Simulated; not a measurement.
**Os (bcc type): how the settings move a single-point run**

How sensitive is a single-point run of Os (bcc type) to its settings? A reference run comes first, then one run with altered input.

Computed with an electronic-structure code (reference: DFT, PBEsol, all-electron PAW with datasets made for the crystal, scalar-relativistic, unless a step's input says otherwise).

2 further runs of the same task are left out: 2 that didn't finish. Runs told in other sessions of the task aren't counted.

### 1 The starting structure

It takes space group Im-3m (No. 229, cubic). Conventional cell: a = 3.062 Å, b = 3.062 Å, c = 3.062 Å, α = 90.00°, β = 90.00°, γ = 90.00°. Around Os (site symmetry m-3m) lie 8 Os at 2.65 Å.

Structure file:

```xyz
1
Lattice="-1.5310 1.5310 1.5310 1.5310 -1.5310 1.5310 1.5310 1.5310 -1.5310" Properties=species:S:1:pos:R:3 pbc="T T T"
Os    0.0000    0.0000    0.0000
```

### 2 Baseline

input.yaml reads:

```yaml
crystal:
  lattice:
    - [-1.5310123537, 1.5310123537, 1.5310123537]
    - [1.5310123537, -1.5310123537, 1.5310123537]
    - [1.5310123537, 1.5310123537, -1.5310123537]
  atoms:
    - { symbol: Os, position: [0.0, 0.0, 0.0] }
kpoints:
  mp_grid: { grid: [19, 19, 19] }
scf:
  occupations: { method: fermi_dirac, width: 0.05 }
hamiltonian:
  xc: pbesol
  pseudopotentials: { kind: all_electron, datasets: crystal }
output:
  forces: true
  stress: true
  eigenvalues: true
```

Started as:

```console
> dft run input.yaml --threads 1 --pin off --max-ram 2048MiB --backend cpu --events-out ev --progress --plain --runs-dir out
```

From the output:

```text
[...]
Basis set: ecut = 320 eV, 177 PW (Γ), exchange–correlation on 32×32×32 points (8 copies of the dense FFT grid, shifted against one another)
[...]
k-points: 220 of 6859
[...]
SCF iter   1: F=—  HF=-469292.230198 eV  |F-HF|=—  |Δ(HF+E_count)|=         —  Δρ=1.26e-1  dr2=2.26e0  ethr=2.68e-2  ⟨swp⟩=2.1  Hψ=10790  notcnv=0
preconditioner: auto → none  [metal: Δε(μ)=0.001 eV  Ē_g=11.487 eV  σ=0.050 eV  W_gap=0.01  n_scr=0 (ndim 8)  ℏωp=27.7 eV  f_vac=0.000  D(μ)=1.53/eV (n_scr^D=18)]
[...]
SCF iter   2: F=—  HF=-469291.563523 eV  |F-HF|=—  |Δ(HF+E_count)|=   6.67e-1  Δρ=2.21e-2  dr2=5.62e-2  ethr=7.05e-4  ⟨swp⟩=2.7  Hψ=7240  notcnv=0  defer=35
[...]
SCF iter   6: F=—  HF=-469291.523073 eV  |F-HF|=—  |Δ(HF+E_count)|=   3.95e-7  Δρ=3.10e-5  dr2=1.47e-8  ethr=2.40e-9  ⟨swp⟩=2.8  Hψ=3002  notcnv=0
SCF iter   7: F=-469291.523073 eV  HF=-469291.523073 eV  |F-HF|=2.33e-10  |Δ(HF+E_count)|=   5.02e-8  Δρ=1.13e-6  dr2=8.88e-11  ethr=1.83e-10  ⟨swp⟩=2.6  Hψ=2887  notcnv=0
[...]
SCF converged after 7 iterations
Free energy (F): -469291.523076 eV
[...]
E sigma→0 (E₀):  -469291.516876 eV
[...]
Fermi energy:    31.911024 eV
[...]
  P = ⅓ Tr σ = -0.0452 GPa (-0.452 kbar)
[...]
```

Run time: 12 s. Hardware: 1 thread of Arm Neoverse V1, shared host; peak memory 0.45 GiB.

### 3 Variant: occupations.method tetrahedron_uncorrected, width left out

input.yaml, as its differences from that of step 2:

```diff
@@ -10,3 +10,3 @@
 scf:
-  occupations: { method: fermi_dirac, width: 0.05 }
+  occupations: { method: tetrahedron_uncorrected }
 hamiltonian:
```

Started as:

```console
> dft run input.yaml --threads 1 --pin off --max-ram 2048MiB --backend cpu --events-out ev --progress --plain --runs-dir out
```

Log:

```text
hamiltonian.pseudopotentials.datasets: crystal makes datasets for this crystal and solves the spheres of its atoms anew in each pass: cutoff 320.0 eV, the density's 1280.0 eV; for an error of 0.50 meV an atom under PBE, 0.5 meV for the cell; an energy difference from a run of another recipe may be off by several times the error for the cell, under r2SCAN by more, where some 0.1 meV an atom stays at smaller errors; Os in spheres of 1.323 Å, 8 of its electrons in bands, 22 on its site; only band paths and densities of states list, in semicore columns, the levels of the semicore shells that are solved separately: 4f of Os, 5s of Os, 5p of Os
Engine: dft
Pseudopotentials: kind: all_electron
Pseudopotential: Os, paw, valence charge 30, recommended cutoff 320 eV (normal), Koelling and Harmon's equation, gaussian nucleus
Functional definition: PBEsol
  exchange = pbesol_x
  correlation = pbesol_c
davidson cushion auto → on  (no smearing: the cushion is to keep the highest requested band from converging to the state above it; pin scf.eigensolver.cushion to override)
Crystal: 1 atoms, lattice volume = 14.355 Å³
Basis set: ecut = 320 eV, 177 PW (Γ), exchange–correlation on 32×32×32 points (8 copies of the dense FFT grid, shifted against one another)
Bands: 8, of which v1, the nominal top of the filled ones, is band 4 counted from 1 (3 counted from 0)
Symmetry: 48 space group operations
Space group: Im-3m (ITA 229), of the structure as read, at distance tolerance 2.4e-5 Å
k-points: 220 of 6859
Non-local potential: Os, projectors of the file, l = 0: 1, l = 1: 1, l = 2: 2
PAW form: soft (Blöchl's): semilocal exchange-correlation on the pseudo side does not see the compensation charge
PAW one-centre angular grid: Os, 590 points (default); XC on its mesh's 1805 points in the sphere
Initial density: superposition of atomic densities (neutral atoms: chi_scale 0, normalization atom)
Initial wavefunctions: pseudopotential atomic-orbital guess
Functional: x = pbesol(κ = 0.804, μ = 0.12345679012345678), c = pbesol(β = 0.046)
iter 1 solved again at ethr=2.69e-2 eV; its pass at ethr=1.00e-1 eV (dr2=2.15e0 eV) is discarded
SCF iter   1: F=—  HF=-469292.204653 eV  |F-HF|=—  |Δ(HF+E_count)|=         —  Δρ=1.27e-1  dr2=2.27e0  ethr=2.69e-2  ⟨swp⟩=2.1  Hψ=12299  notcnv=0
preconditioner: auto → none  [metal: no gap  n_scr=0 (ndim 8)  ℏωp=27.7 eV  f_vac=0.000]
iter 2 solved again at ethr=7.08e-4 eV; its pass at ethr=2.69e-2 eV (dr2=5.66e-2 eV) is discarded
SCF iter   2: F=—  HF=-469291.535958 eV  |F-HF|=—  |Δ(HF+E_count)|=   6.69e-1  Δρ=2.25e-2  dr2=5.65e-2  ethr=7.08e-4  ⟨swp⟩=2.0  Hψ=8806  notcnv=0
SCF iter   3: F=—  HF=-469291.498213 eV  |F-HF|=—  |Δ(HF+E_count)|=   3.77e-2  Δρ=4.82e-3  dr2=1.86e-3  ethr=7.06e-4  ⟨swp⟩=2.0  Hψ=4400  notcnv=0
SCF iter   4: F=—  HF=-469291.494722 eV  |F-HF|=—  |Δ(HF+E_count)|=   3.49e-3  Δρ=7.30e-4  dr2=6.05e-5  ethr=2.32e-5  ⟨swp⟩=2.0  Hψ=5904  notcnv=0  defer=2
SCF iter   5: F=—  HF=-469291.495181 eV  |F-HF|=—  |Δ(HF+E_count)|=   4.59e-4  Δρ=1.08e-4  dr2=1.96e-7  ethr=7.56e-7  ⟨swp⟩=2.5  Hψ=6062  notcnv=0
SCF iter   6: F=—  HF=-469291.495182 eV  |F-HF|=—  |Δ(HF+E_count)|=   3.71e-7  Δρ=3.08e-5  dr2=1.58e-8  ethr=2.45e-9  ⟨swp⟩=3.0  Hψ=4775  notcnv=0  defer=1
SCF iter   7: F=-469291.495182 eV  HF=-469291.495182 eV  |F-HF|=1.75e-10  |Δ(HF+E_count)|=   4.81e-8  Δρ=1.12e-6  dr2=9.85e-11  ethr=1.98e-10  ⟨swp⟩=2.7  Hψ=4646  notcnv=0  defer=2
SCF 1 converged in 7 iterations: F = -469291.495185 eV  dr2 = 9.85e-11
  Residual-converged pass: ⟨swp⟩=2.5  Hψ=3635  notcnv=0  max |occ|·‖R‖ = 3.7e-6 eV (tolerance 3.7e-6 eV)  dr2=9.60e-11  dr2_onsite=4.91e-10  max |Δocc| = 1.2e-11
SCF converged after 7 iterations
Free energy (F): -469291.495185 eV
Harris-Foulkes:  -469291.495185 eV  (|F-HF|=1.75e-10)
Internal energy: -469291.495128 eV  (E = F + TS)
E sigma→0 (E₀):  -469291.495185 eV
Entropy (-TS):   -0.000057 eV (-0.057 meV/atom)
Past the cutoff: the bands carry plane waves up to 1.75 times it, of which those up to 1.5 times it add -0.000297 eV an atom, each by itself; the spheres take 0.000193 eV an atom off the energy for waves past 1.75 times it
By the cutoff:   a pressure is off by up to 0.008 GPa (1.2 times the spheres' own share and the shells' term, over an atom's volume, and 0.004 GPa: a bound that held against runs at twice the plane waves)
Past the cutoffs: a stress includes 0.0060 GPa for waves and charges beyond them, in addition to the slope of what the spheres take
In the spheres:  the bands' charges fall short by 1.7e-7 e at most (sound up to 1e-3), those of shells solved beside the bands by 2.8e-8 e (sound up to 5e-4)
Fermi energy:    31.886653 eV
--- Per-component energies (eV) ---
  The terms above E_closure are by the made datasets' own strengths, without shells solved beside the bands.
--- Forces (eV/Å), atoms counted from 1 ---
  atom   1  Os    -0.00000000    -0.00000000    -0.00000000
  max |Σ_I F_I| component: 1.56e-31 eV/Å
--- Stress (GPa, compression-positive) ---
        0.251884       0.000000       0.000000
       -0.000000       0.251884       0.000000
        0.000000      -0.000000       0.251884
  P = ⅓ Tr σ = 0.2519 GPa (2.519 kbar)
  It holds what live shells' own plane waves past their cutoff add
--- Band table (eV; the first three rows and the last of 220) ---
  k-point 0: bands = ["20.8505", "28.4912", "28.4912", "28.4912", "31.8135", "31.8135", "47.1314"]
  k-point 1: bands = ["20.9859", "28.4208", "28.4832", "28.6155", "31.7085", "31.8169", "47.2300"]
  k-point 2: bands = ["21.3794", "28.2232", "28.4440", "28.9845", "31.4639", "31.8304", "47.4697"]
  k-point 219: bands = ["24.4661", "24.4849", "34.1513", "34.1513", "34.3059", "39.3526", "39.9280"]
```

It took 12 s on 1 thread of Arm Neoverse V1, shared host; peak memory 0.46 GiB.

Changing the smearing moves the energy by +21.7 meV/atom (σ→0 values).

### 4 Side by side

| run | ending | energy change | pressure (GPa) | gap (eV) | force (eV/Å) | cycles | time |
| --- | --- | --- | --- | --- | --- | --- | --- |
| reference | converged | 0 | 0.0 | 0.00 | 0.00 | 7 | 12 s |
| 1: occupations.method tetrahedron_uncorrected, width left out | converged | +21.7 meV/atom (σ→0) | 0.3 | 0.00 | 0.00 | 7 | 12 s |

Residual by cycle in the longest SCF loop of each run; runs are numbered as in the table. The quantity is the density residual dr2, in eV.

| cycle | reference | run 1 |
| --- | --- | --- |
| 1 | 2.26 | 2.27 |
| 2 | 0.0562 | 0.0565 |
| 3 | 0.00169 | 0.00186 |
| 4 | 5.2e-5 | 6.1e-5 |
| 5 | 1.9e-7 | 2.0e-7 |
| 6 | 1.5e-8 | 1.6e-8 |
| 7 | 8.9e-11 | 9.8e-11 |

Changing the smearing moves the energy by +21.7 meV/atom (σ→0 values).
